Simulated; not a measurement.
## CH4ClNSi, SMILES C=N[SiH2]Cl: a geometry optimisation

Program: the program's Python interface.

`opt_ch4clnsi.py`:
```python
"""Geometry optimisation of CH4ClNSi."""

import dft as az
import numpy as np

BASIS = "def2-SVP"
FUNCTIONAL = "pbe0"

GEOMETRY = """
C    -0.27680    1.38740   -0.05600
N    -0.05910    0.54200    0.82350
Si    0.30650   -1.04100    0.22300
Cl   -1.18690   -1.84740   -0.74570
H    -0.32130    1.25680   -1.17910
H    -0.58380    2.47030    0.25510
H     1.47210   -0.91680   -0.73850
H     0.74140   -1.90850    1.36200
"""

geometry = az.Crystal.molecule()
for line in GEOMETRY.strip().splitlines():
    symbol, *xyz = line.split()
    geometry = geometry.atom(symbol, [float(v) for v in xyz])

model = geometry.calculation()
model = model.basis(gaussian=BASIS)
model = model.functional(FUNCTIONAL)
symbols = [site.symbol for site in geometry.cartesian_sites]
start = np.array([site.position_ang for site in geometry.cartesian_sites], dtype=float)
def progress(event):
    if event["event"] == "relax_step":
        row = event["data"]
        print(f"step {row['step']:3d}  E = {row['lagrangian_ev']:.6f} eV  max force {row['allowed_force_max_ev_ang']:.4f} eV/A")


summary = model.relax(force_tolerance=0.01, max_steps=100).session().plan().execute(on_event=progress).report
end = np.array(summary["positions_ang"])

print(f"E = {summary['free_energy_ev']:.6f} eV = {summary['free_energy_ev'] / 27.211386246:.7f} Ha")
print("converged:", summary["converged"], " doubts:", summary["published_state_doubts"] or "none")

print("bond        before    after (A)")
for i, j in [(0, 1), (0, 4), (0, 5), (1, 2), (2, 3), (2, 6), (2, 7)]:
    d0, d1 = (np.linalg.norm(xyz[i] - xyz[j]) for xyz in (start, end))
    print(f"{symbols[i]}{i}-{symbols[j]}{j}".ljust(10), f"{d0:8.4f} {d1:8.4f}")

charges = summary["charge_distribution"]
dipole = np.array(charges["dipole_moment_e_ang"]) * 4.803205
print("dipole (D): {:.3f} {:.3f} {:.3f}, length {:.3f}".format(*dipole, np.linalg.norm(dipole)))
print("atom  Mulliken   Lowdin")
for symbol, m, l in zip(symbols, charges["mulliken_charges_e"], charges["lowdin_charges_e"]):
    print(f"{symbol:4s} {m:9.3f} {l:8.3f}")
with open("ch4clnsi_opt.xyz", "w") as handle:
    handle.write(f"{len(symbols)}\nrelaxed CH4ClNSi\n")
    handle.writelines(f"{s:2s} {x:11.6f} {y:11.6f} {z:11.6f}\n" for s, (x, y, z) in zip(symbols, end))
```

```console
$ python opt_ch4clnsi.py
step   1  E = -22974.026054 eV  max force 3.5201 eV/A
step   2  E = -22974.230439 eV  max force 1.7406 eV/A
step   3  E = -22974.312762 eV  max force 0.9007 eV/A
step   4  E = -22974.277679 eV  max force 1.1812 eV/A
step   5  E = -22974.353706 eV  max force 0.2614 eV/A
step   6  E = -22974.341859 eV  max force 0.4235 eV/A
step   7  E = -22974.366134 eV  max force 0.0755 eV/A
step   8  E = -22974.371392 eV  max force 0.1426 eV/A
step   9  E = -22974.379898 eV  max force 0.3517 eV/A
step  10  E = -22974.391500 eV  max force 0.3999 eV/A
step  11  E = -22974.404814 eV  max force 0.4313 eV/A
step  12  E = -22974.419772 eV  max force 0.4840 eV/A
step  13  E = -22974.437073 eV  max force 0.5254 eV/A
step  14  E = -22974.480705 eV  max force 0.3973 eV/A
step  15  E = -22974.487558 eV  max force 0.7528 eV/A
step  16  E = -22974.538100 eV  max force 0.2332 eV/A
step  17  E = -22974.540508 eV  max force 0.1483 eV/A
step  18  E = -22974.541654 eV  max force 0.0705 eV/A
step  19  E = -22974.541820 eV  max force 0.0670 eV/A
step  20  E = -22974.541975 eV  max force 0.0190 eV/A
step  21  E = -22974.541999 eV  max force 0.0254 eV/A
step  22  E = -22974.542024 eV  max force 0.0101 eV/A
step  23  E = -22974.542026 eV  max force 0.0008 eV/A
E = -22974.542049 eV = -844.2988476 Ha
converged: True  doubts: none
bond        before    after (A)
C0-N1        1.2392   1.2615
C0-H4        1.1315   1.1098
C0-H5        1.1678   1.1056
N1-Si2       1.7321   1.7363
Si2-Cl3      1.9542   2.0832
Si2-H6       1.5161   1.4848
Si2-H7       1.4963   1.4848
dipole (D): -0.185 1.030 0.052, length 1.048
atom  Mulliken   Lowdin
C        0.051    0.051
N       -0.346   -0.047
Si       0.595    0.164
Cl      -0.289    0.031
H        0.053   -0.022
H        0.068   -0.011
H       -0.066   -0.082
H       -0.066   -0.082
```

It writes `ch4clnsi_opt.xyz`:
```text
8
relaxed CH4ClNSi
C    -0.402088    1.476520   -0.043119
N     0.425025    0.648768    0.428114
Si    0.497202   -1.065664    0.163028
Cl   -1.011965   -1.740157   -1.104756
H    -1.234423    1.201785   -0.723926
H    -0.326537    2.549143    0.214075
H     1.805459   -1.383186   -0.463266
H     0.339427   -1.744409    1.474149
```

Caveats:
- Total energies depend on the basis set; only differences at equal settings carry meaning.
- The end point is the stationary point reached from this start; no frequency run checks that it is a minimum, and the basis set is modest.
- The Löwdin charges here are taken after orthogonalising the functions within each atom; they differ from plain Löwdin charges, and their signs can be unphysical.
- It ran for 70 s on 1 thread of Arm Neoverse V2, with other jobs on the host, peak memory 0.24 GiB.

(Lines on the test bed's own set-up are left out of the output.)
